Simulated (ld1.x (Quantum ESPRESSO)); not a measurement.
# A TM potential for S, from input to tests

Do these settings give a usable potential? It is generated, then checked for transferability, scattering, ghosts and hardness.

Program: ld1.x (Quantum ESPRESSO) 7.5. Reference atom: PBE, scalar-relativistic, spherical and spin-unpolarised. All values are calculated.

### Step 1. The design

Typed settings, in words:

```
element                 : sulfur (S, Z = 16)
type                    : norm-conserving Troullier–Martins (Kleinman–Bylander form)
frozen core             : [Ne]
valence charge          : 6
reference configuration : 3s2 3p4
partial waves           : 3s (bound): rc 1.45 bohr; 3p (bound): rc 1.10 bohr
local potential         : the p channel
core correction         : not asked for
```

The outer shells as boxes (Hund's rule for the drawing; the calculation is spin-unpolarised):

```
[Ne] core
3s [↑↓]
3p [↑↓][↑ ][↑ ]
```

### Step 2. Generation

The input, S.in:

```
 &input
   title='S', zed=16., rel=1, dft='PBE', iswitch=3,
   config='[Ne] 3s2 3p4',
   nld=2, rlderiv=1.60, eminld=-3.0, emaxld=5.0, deld=0.02
 /
 &inputp
   pseudotype=2, tm=.true., lloc=1,
   nlcc=.false.,
   file_pseudopw='S.UPF', file_wfcaegen='ae.wfc', file_wfcncgen='nc.wfc', file_beta='beta', file_chi='chi'
 /
2
3S  1  0   2.00   0.00  1.45  1.45  0.0
3P  2  1   4.00   0.00  1.10  1.10  0.0
 &test
   configts(1)='3s2 3p4'
 /
```

The run is started by

```
$ ld1.x < S.in > S.out
```

The output, S.out (without the banner and most projector matrices):

```text
     Program LD1 v.7.5
     --------------------------- All-electron run ----------------------------

     S
     scalar relativistic calculation

     atomic number is 16.00
     dft =PBE   lsd =0 sic =0 latt =0  beta=0.20 tr2=1.0E-14
     Exchange-correlation= PBE
                           (   1   4   3   4   0   0   0)
     mesh =1151 r(mesh) =  99.72449 a.u. xmin = -7.00 dx = 0.01250
     1 Ry =  13.60569312 eV, c = 137.03599908

     n l     nl                  e(Ry)          e(Ha)          e(eV)
     1 0     1S 1( 2.00)      -176.8331       -88.4165     -2405.9365
     2 0     2S 1( 2.00)       -15.5603        -7.7802      -211.7088
     2 1     2P 1( 6.00)       -11.5030        -5.7515      -156.5061
     3 0     3S 1( 2.00)        -1.2683        -0.6342       -17.2564
     3 1     3P 1( 4.00)        -0.5151        -0.2576        -7.0088

     final scf error:  9.0E-15 reached in  24 iterations

     Etot =    -798.093271 Ry,    -399.046635 Ha,  -10858.612127 eV

     Ekin =     801.127733 Ry,     400.563866 Ha,   10899.898083 eV
     Encl =   -1902.852675 Ry,    -951.426338 Ha,  -25889.629557 eV
     Eh   =     354.564312 Ry,     177.282156 Ha,    4824.093224 eV
     Exc  =     -50.932641 Ry,     -25.466320 Ha,    -692.973877 eV

     normalization and overlap integrals

     s(1S/1S) =  1.000000  <r> =   0.0969  <r2> =    0.0126  r(max) =   0.0633
     s(2S/2S) =  1.000000  <r> =   0.4790  <r2> =    0.2731  r(max) =   0.3877
     s(2P/2P) =  1.000000  <r> =   0.4425  <r2> =    0.2449  r(max) =   0.3254
     s(3S/3S) =  1.000000  <r> =   1.6944  <r2> =    3.3424  r(max) =   1.4048
     s(3P/3P) =  1.000000  <r> =   2.0716  <r2> =    5.1763  r(max) =   1.6119

     ------------------------ End of All-electron run ------------------------

     --------------------- Generating NC pseudopotential ---------------------

      Generating local pot.: lloc=1, matching radius rcloc =   1.1000

      Wfc   3S  rcut= 1.459  Using Troullier-Martins method

     ------------------- End of pseudopotential generation -------------------

     [... the all-electron block is printed once more ...]


     Computing logarithmic derivative in   1.60188
     Computing logarithmic derivative in   1.60188
     Computing the partial wave expansion
     R is outside the sphere for l=    0 j= 0.00
       no projector for channel:   1

     ---------------------- Testing the pseudopotential ----------------------

     S
     scalar relativistic calculation

     atomic number is 16.00   valence charge is  6.00
     dft =PBE   lsd =0 sic =0 latt =0  beta=0.20 tr2=1.0E-14
     mesh =1151 r(mesh) =  99.72449 xmin = -7.00 dx = 0.01250

     n l     nl             e AE (Ry)        e PS (Ry)    De AE-PS (Ry)
     1 0     3S   1( 2.00)       -1.26832       -1.26833        0.00001
     2 1     3P   1( 4.00)       -0.51514       -0.51511       -0.00002

     eps = 8.6E-15  iter = 30

     Etot =    -798.093271 Ry,    -399.046635 Ha,  -10858.612127 eV
     Etotps =   -20.159348 Ry,     -10.079674 Ha,    -274.281902 eV

     Ekin =       7.562556 Ry,       3.781278 Ha,     102.893821 eV
     Encl =     -40.896214 Ry,     -20.448107 Ha,    -556.421340 eV
     Ehrt =      16.784676 Ry,       8.392338 Ha,     228.367155 eV
     Ecxc =      -4.158068 Ry,      -2.079034 Ha,     -56.573392 eV
     Epseu=       0.547701 Ry,       0.273851 Ha,       7.451855 eV

     ---------------------- End of pseudopotential test ----------------------
```

Wall time 3.6 s (1 thread of Intel Xeon Platinum 8175M at 2.50GHz, shared host). This counts the later configuration tests of the new file too.

All-electron and pseudo partial waves u(r) = r·R(r), from the program's wave files:

```tsv
r (bohr)	3s AE	3s PS	3p AE	3p PS
0.072	0.1896	0.0253	-0.1037	0.0099
0.145	-0.0613	0.0519	-0.2423	0.0383
0.217	-0.2871	0.0800	-0.3179	0.0791
0.290	-0.3964	0.1112	-0.3258	0.1259
0.362	-0.3943	0.1457	-0.2814	0.1701
0.435	-0.3142	0.1855	-0.2022	0.2080
0.507	-0.1897	0.2304	-0.1052	0.2377
0.580	-0.0422	0.2823	0.0009	0.2627
0.652	0.1074	0.3400	0.1058	0.2871
0.725	0.2521	0.4046	0.2074	0.3169
0.798	0.3833	0.4738	0.3011	0.3559
0.870	0.4962	0.5442	0.3841	0.4051
0.942	0.5917	0.6133	0.4575	0.4624
1.015	0.6710	0.6785	0.5220	0.5223
1.088	0.7334	0.7348	0.5766	0.5766
1.160	0.7796	0.7793	0.6212	0.6212
1.232	0.8119	0.8116	0.6571	0.6571
1.305	0.8321	0.8320	0.6853	0.6853
1.378	0.8412	0.8412	0.7059	0.7059
1.450	0.8410	0.8410	0.7197	0.7197
1.522	0.8332	0.8332	0.7277	0.7277
1.595	0.8190	0.8190	0.7306	0.7306
1.668	0.7995	0.7995	0.7291	0.7291
1.740	0.7764	0.7764	0.7239	0.7239
1.812	0.7502	0.7502	0.7155	0.7155
1.885	0.7215	0.7215	0.7043	0.7043
```

### Step 3. Testing the new file in other configurations

The input, S.test.in:

```
 &input
   title='S', zed=16., rel=1, dft='PBE', iswitch=2,
   config='[Ne] 3s2 3p4'
 /
 &test
   file_pseudo='S.UPF', nconf=8,
   configts(1)='3s2 3p4',
   configts(2)='3s2 3p3',
   configts(3)='3s2 3p2',
   configts(4)='3s2 3p1',
   configts(5)='3s1 3p5',
   configts(6)='3s2 3p0',
   configts(7)='3s0 3p6',
   configts(8)='3s1 3p4'
 /
```

The run is started by

```
$ ld1.x < S.test.in > S.test.out
```

S.test.out, the pseudopotential blocks:

```text
     ---------------------- Testing the pseudopotential ----------------------

     S
     scalar relativistic calculation

     atomic number is 16.00   valence charge is  6.00
     dft =PBE   lsd =0 sic =0 latt =0  beta=0.20 tr2=1.0E-14
     mesh =1151 r(mesh) =  99.72449 xmin = -7.00 dx = 0.01250

     n l     nl             e AE (Ry)        e PS (Ry)    De AE-PS (Ry)
     1 0     3S   1( 2.00)       -1.26832       -1.26833        0.00001
     2 1     3P   1( 4.00)       -0.51514       -0.51511       -0.00002

     eps = 8.3E-15  iter = 30

     Etot =    -798.093271 Ry,    -399.046635 Ha,  -10858.612127 eV
     Etotps =   -20.159348 Ry,     -10.079674 Ha,    -274.281902 eV

     Ekin =       7.562556 Ry,       3.781278 Ha,     102.893821 eV
     Encl =     -40.896214 Ry,     -20.448107 Ha,    -556.421340 eV
     Ehrt =      16.784676 Ry,       8.392338 Ha,     228.367155 eV
     Ecxc =      -4.158068 Ry,      -2.079034 Ha,     -56.573392 eV
     Epseu=       0.547701 Ry,       0.273851 Ha,       7.451855 eV

     ---------------------- End of pseudopotential test ----------------------

     ---------------------- Testing the pseudopotential ----------------------

     S
     scalar relativistic calculation

     atomic number is 16.00   valence charge is  6.00
     dft =PBE   lsd =0 sic =0 latt =0  beta=0.20 tr2=1.0E-14
     mesh =1151 r(mesh) =  99.72449 xmin = -7.00 dx = 0.01250

     n l     nl             e AE (Ry)        e PS (Ry)    De AE-PS (Ry)
     1 0     3S   1( 2.00)       -2.03078       -2.02985       -0.00093
     2 1     3P   1( 3.00)       -1.23448       -1.23379       -0.00069

     eps = 3.4E-15  iter = 32

     Etot =    -797.228268 Ry,    -398.614134 Ha,  -10846.843170 eV
     Etotps =   -19.294585 Ry,      -9.647292 Ha,    -262.516201 eV
     dEtot_ae =       0.865002 Ry
     dEtot_ps =       0.864763 Ry,   Delta E=       0.000239 Ry

     Ekin =       6.909966 Ry,       3.454983 Ha,      94.014872 eV
     Encl =     -35.833833 Ry,     -17.916916 Ha,    -487.544131 eV
     Ehrt =      12.569435 Ry,       6.284717 Ha,     171.015873 eV
     Ecxc =      -3.539062 Ry,      -1.769531 Ha,     -48.151395 eV
     Epseu=       0.598910 Ry,       0.299455 Ha,       8.148580 eV

     ---------------------- End of pseudopotential test ----------------------

     ---------------------- Testing the pseudopotential ----------------------

     S
     scalar relativistic calculation

     atomic number is 16.00   valence charge is  6.00
     dft =PBE   lsd =0 sic =0 latt =0  beta=0.20 tr2=1.0E-14
     mesh =1151 r(mesh) =  99.72449 xmin = -7.00 dx = 0.01250

     n l     nl             e AE (Ry)        e PS (Ry)    De AE-PS (Ry)
     1 0     3S   1( 2.00)       -2.89551       -2.89272       -0.00279
     2 1     3P   1( 2.00)       -2.05644       -2.05432       -0.00212

     eps = 8.4E-15  iter = 15

     Etot =    -795.590456 Ry,    -397.795228 Ha,  -10824.559602 eV
     Etotps =   -17.658004 Ry,      -8.829002 Ha,    -240.249379 eV
     dEtot_ae =       2.502814 Ry
     dEtot_ps =       2.501344 Ry,   Delta E=       0.001470 Ry

     Ekin =       5.829908 Ry,       2.914954 Ha,      79.319944 eV
     Encl =     -29.914351 Ry,     -14.957176 Ha,    -407.005486 eV
     Ehrt =       8.588095 Ry,       4.294047 Ha,     116.846979 eV
     Ecxc =      -2.831413 Ry,      -1.415707 Ha,     -38.523337 eV
     Epseu=       0.669758 Ry,       0.334879 Ha,       9.112520 eV

     ---------------------- End of pseudopotential test ----------------------

     ---------------------- Testing the pseudopotential ----------------------

     S
     scalar relativistic calculation

     atomic number is 16.00   valence charge is  6.00
     dft =PBE   lsd =0 sic =0 latt =0  beta=0.20 tr2=1.0E-14
     mesh =1151 r(mesh) =  99.72449 xmin = -7.00 dx = 0.01250

     n l     nl             e AE (Ry)        e PS (Ry)    De AE-PS (Ry)
     1 0     3S   1( 2.00)       -3.83970       -3.83415       -0.00555  !
     2 1     3P   1( 1.00)       -2.96012       -2.95567       -0.00445

     eps = 3.6E-16  iter = 14

     Etot =    -793.088429 Ry,    -396.544214 Ha,  -10790.517782 eV
     Etotps =   -15.159014 Ry,      -7.579507 Ha,    -206.248894 eV
     dEtot_ae =       5.004842 Ry
     dEtot_ps =       5.000334 Ry,   Delta E=       0.004508 Ry

     Ekin =       4.304365 Ry,       2.152183 Ha,      58.563876 eV
     Encl =     -23.281127 Ry,     -11.640563 Ha,    -316.755866 eV
     Ehrt =       5.135445 Ry,       2.567722 Ha,      69.871284 eV
     Ecxc =      -2.077433 Ry,      -1.038716 Ha,     -28.264914 eV
     Epseu=       0.759735 Ry,       0.379868 Ha,      10.336726 eV

     ---------------------- End of pseudopotential test ----------------------

     ---------------------- Testing the pseudopotential ----------------------

     S
     scalar relativistic calculation

     atomic number is 16.00   valence charge is  6.00
     dft =PBE   lsd =0 sic =0 latt =0  beta=0.20 tr2=1.0E-14
     mesh =1151 r(mesh) =  99.72449 xmin = -7.00 dx = 0.01250

     n l     nl             e AE (Ry)        e PS (Ry)    De AE-PS (Ry)
     1 0     3S   1( 1.00)       -1.31802       -1.31702       -0.00100
     2 1     3P   1( 5.00)       -0.55568       -0.55541       -0.00027

     eps = 7.3E-15  iter = 23

     Etot =    -797.335435 Ry,    -398.667718 Ha,  -10848.301247 eV
     Etotps =   -19.401839 Ry,      -9.700920 Ha,    -263.975468 eV
     dEtot_ae =       0.757836 Ry
     dEtot_ps =       0.757509 Ry,   Delta E=       0.000327 Ry

     Ekin =       8.421493 Ry,       4.210747 Ha,     114.580254 eV
     Encl =     -40.526975 Ry,     -20.263488 Ha,    -551.397589 eV
     Ehrt =      16.510694 Ry,       8.255347 Ha,     224.639432 eV
     Ecxc =      -4.089487 Ry,      -2.044743 Ha,     -55.640305 eV
     Epseu=       0.282436 Ry,       0.141218 Ha,       3.842739 eV

     ---------------------- End of pseudopotential test ----------------------

     ---------------------- Testing the pseudopotential ----------------------

     S
     scalar relativistic calculation

     atomic number is 16.00   valence charge is  6.00
     dft =PBE   lsd =0 sic =0 latt =0  beta=0.20 tr2=1.0E-14
     mesh =1151 r(mesh) =  99.72449 xmin = -7.00 dx = 0.01250

     n l     nl             e AE (Ry)        e PS (Ry)    De AE-PS (Ry)
     1 0     3S   1( 2.00)       -4.84547       -4.83550       -0.00997  !
     2 1     3P   1( 0.00)       -3.92855       -3.91783       -0.01073  !

     eps = 6.4E-17  iter = 12

     Etot =    -789.648916 Ry,    -394.824458 Ha,  -10743.720824 eV
     Etotps =   -11.726146 Ry,      -5.863073 Ha,    -159.542350 eV
     dEtot_ae =       8.444355 Ry
     dEtot_ps =       8.433202 Ry,   Delta E=       0.011154 Ry

     Ekin =       2.312300 Ry,       1.156150 Ha,      31.460446 eV
     Encl =     -16.017306 Ry,      -8.008653 Ha,    -217.926554 eV
     Ehrt =       2.431711 Ry,       1.215856 Ha,      33.085115 eV
     Ecxc =      -1.317115 Ry,      -0.658558 Ha,     -17.920264 eV
     Epseu=       0.864264 Ry,       0.432132 Ha,      11.758908 eV

     ---------------------- End of pseudopotential test ----------------------

     ---------------------- Testing the pseudopotential ----------------------

     S
     scalar relativistic calculation

     atomic number is 16.00   valence charge is  6.00
     dft =PBE   lsd =0 sic =0 latt =0  beta=0.20 tr2=1.0E-14
     mesh =1151 r(mesh) =  99.72449 xmin = -7.00 dx = 0.01250

     n l     nl             e AE (Ry)        e PS (Ry)    De AE-PS (Ry)
     1 0     3S   1( 0.00)       -1.36416       -1.36179       -0.00237
     2 1     3P   1( 6.00)       -0.59357       -0.59295       -0.00062

     eps = 8.6E-15  iter = 12

     Etot =    -796.568914 Ry,    -398.284457 Ha,  -10837.872201 eV
     Etotps =   -18.636513 Ry,      -9.318257 Ha,    -253.562678 eV
     dEtot_ae =       1.524356 Ry
     dEtot_ps =       1.522835 Ry,   Delta E=       0.001522 Ry

     Ekin =       9.324813 Ry,       4.662407 Ha,     126.870548 eV
     Encl =     -40.196335 Ry,     -20.098168 Ha,    -546.899005 eV
     Ehrt =      16.264532 Ry,       8.132266 Ha,     221.290228 eV
     Ecxc =      -4.029523 Ry,      -2.014761 Ha,     -54.824449 eV

     ---------------------- End of pseudopotential test ----------------------

     ---------------------- Testing the pseudopotential ----------------------

     S
     scalar relativistic calculation

     atomic number is 16.00   valence charge is  6.00
     dft =PBE   lsd =0 sic =0 latt =0  beta=0.20 tr2=1.0E-14
     mesh =1151 r(mesh) =  99.72449 xmin = -7.00 dx = 0.01250

     n l     nl             e AE (Ry)        e PS (Ry)    De AE-PS (Ry)
     1 0     3S   1( 1.00)       -2.07941       -2.07712       -0.00230
     2 1     3P   1( 4.00)       -1.27665       -1.27550       -0.00115

     eps = 3.0E-15  iter = 30

     Etot =    -796.428698 Ry,    -398.214349 Ha,  -10835.964460 eV
     Etotps =   -18.495690 Ry,      -9.247845 Ha,    -251.646686 eV
     dEtot_ae =       1.664573 Ry
     dEtot_ps =       1.663658 Ry,   Delta E=       0.000915 Ry

     Ekin =       7.836588 Ry,       3.918294 Ha,     106.622211 eV
     Encl =     -35.502070 Ry,     -17.751035 Ha,    -483.030271 eV
     Ehrt =      12.333035 Ry,       6.166517 Ha,     167.799484 eV
     Ecxc =      -3.470806 Ry,      -1.735403 Ha,     -47.222720 eV
     Epseu=       0.307563 Ry,       0.153782 Ha,       4.184611 eV

     ---------------------- End of pseudopotential test ----------------------
```

The tests as a table, with energies relative to 3s2 3p4.

```tsv
valence configuration	charge	ΔE all-electron (eV)	error AE − PS (meV)
3s2 3p3	+1	11.769	+3.3
3s2 3p2	+2	34.053	+20
3s2 3p1	+3	68.094	+61
3s1 3p5	0	10.311	+4.4
3s2 3p0	+4	114.891	+152
3s0 3p6	0	20.740	+21
3s1 3p4	+1	22.648	+12
```

### Step 4. Scattering by logarithmic derivatives

Taken from the files of the generation run. The phase is arctan(r·u′/u) with u = r·R, unwrapped, with energies in Ry. A pole is an energy at which the radial function vanishes at the test radius. The pseudo phase is shifted by a multiple of π to meet the all-electron one at the reference energy. Levels narrower than the energy grid can be missing from the poles. The last column is the largest difference on the grid between −1 and +1 Ry.

| channel | radius (bohr) | reference (Ry) | poles AE | poles PS | window around the reference with phases within 0.05 rad (Ry) | largest difference near zero (rad) |
| --- | --- | --- | --- | --- | --- | --- |
| s | 1.60 | -1.27 | 3.27 | 2.89 | below 4.8 | 0.009 |
| p | 1.60 | -0.52 | 4.41 | 3.77 | below 4.3 | 0.012 |

Phases (rad) along the scan:

```tsv
E (Ry)	p AE	p PS	s AE	s PS
-3.00	1.080	1.075	0.845	0.840
-2.52	1.008	1.003	0.650	0.645
-2.04	0.905	0.900	0.334	0.331
-1.56	0.749	0.745	-0.126	-0.126
-1.08	0.498	0.496	-0.596	-0.597
-0.60	0.107	0.107	-0.929	-0.931
-0.12	-0.378	-0.380	-1.136	-1.140
0.36	-0.781	-0.788	-1.267	-1.274
0.84	-1.043	-1.054	-1.356	-1.365
1.32	-1.206	-1.222	-1.421	-1.432
1.80	-1.314	-1.333	-1.470	-1.484
2.28	-1.390	-1.413	-1.509	-1.526
2.76	-1.447	-1.474	-1.542	-1.562
3.24	-1.492	-1.524	-1.569	-1.594
3.72	-1.528	-1.566	-1.594	-1.625
4.20	-1.559	-1.606	-1.617	-1.655
4.68	-1.586	-1.644	-1.638	-1.686
```

### Step 5. Plane-wave convergence, by spherical Bessel functions

A separate test, outside the generator: the pseudo-atom's Hamiltonian at the reference potential is diagonalised in spherical Bessel functions j_l(qr) that vanish at 20 bohr, with q² up to the cutoff.

All-electron valence levels (Ry): 3s -1.2683, 3p -0.5151. The lowest levels of each channel (Ry) by cutoff; the last column sums, over occupied levels, occupation times the distance from the level at 400 Ry. A positive value at high cutoff is not a bound level.

```tsv
cutoff (Ry)	s #1	p #1	d #1	f #1	Σ f·Δε (mRy)
8	-1.1312	-0.4590	0.0708	0.1174	498.8
15	-1.2331	-0.4671	0.0707	0.1174	262.6
21	-1.2611	-0.4681	0.0707	0.1174	202.4
35	-1.2637	-0.4697	0.0707	0.1174	190.7
45	-1.2660	-0.4773	0.0707	0.1174	155.6
60	-1.2680	-0.4940	0.0707	0.1174	85.1
80	-1.2682	-0.5110	0.0707	0.1174	16.7
90	-1.2682	-0.5135	0.0707	0.1174	6.8
110	-1.2683	-0.5146	0.0707	0.1174	1.9
140	-1.2683	-0.5148	0.0707	0.1174	1.2
160	-1.2683	-0.5150	0.0707	0.1174	0.5
200	-1.2683	-0.5150	0.0707	0.1174	0.4
400	-1.2683	-0.5151	0.0707	0.1174	0.0
```

The sum stays within 10 mRy from 90 Ry and within 1 mRy from 160 Ry. The sum leaves out empty levels, which can need more. Ghost test: no level below the all-electron spectrum of its channel (s, p, d, f tested).

### Step 6. Summary of results

| quantity | value |
| --- | --- |
| cutoffs for 10 and 1 mRy, occupied levels | 90 Ry and 160 Ry |
| bound ghosts | none found |
| largest test error (AE − PS) | +152 meV, for 3s2 3p0 |
| largest phase difference near zero energy, channels read | 0.012 rad |

What this shows: By total energies transferability is fair for so large an energy: the largest error is 152 meV on 114.9 eV, for 3s2 3p0. That test lies far up in energy; among those under 40 eV, nearer to bonding, the largest error is 21 meV. By its cutoff, 90 Ry for the looser tolerance, it is hard. The slowest occupied level is 3p: taken alone it needs 100 Ry to come within 1 mRy, against 55 Ry for 3s. No bound ghost shows below the valence levels. Near zero energy the phases of the channels with partial waves agree within 0.012 rad.
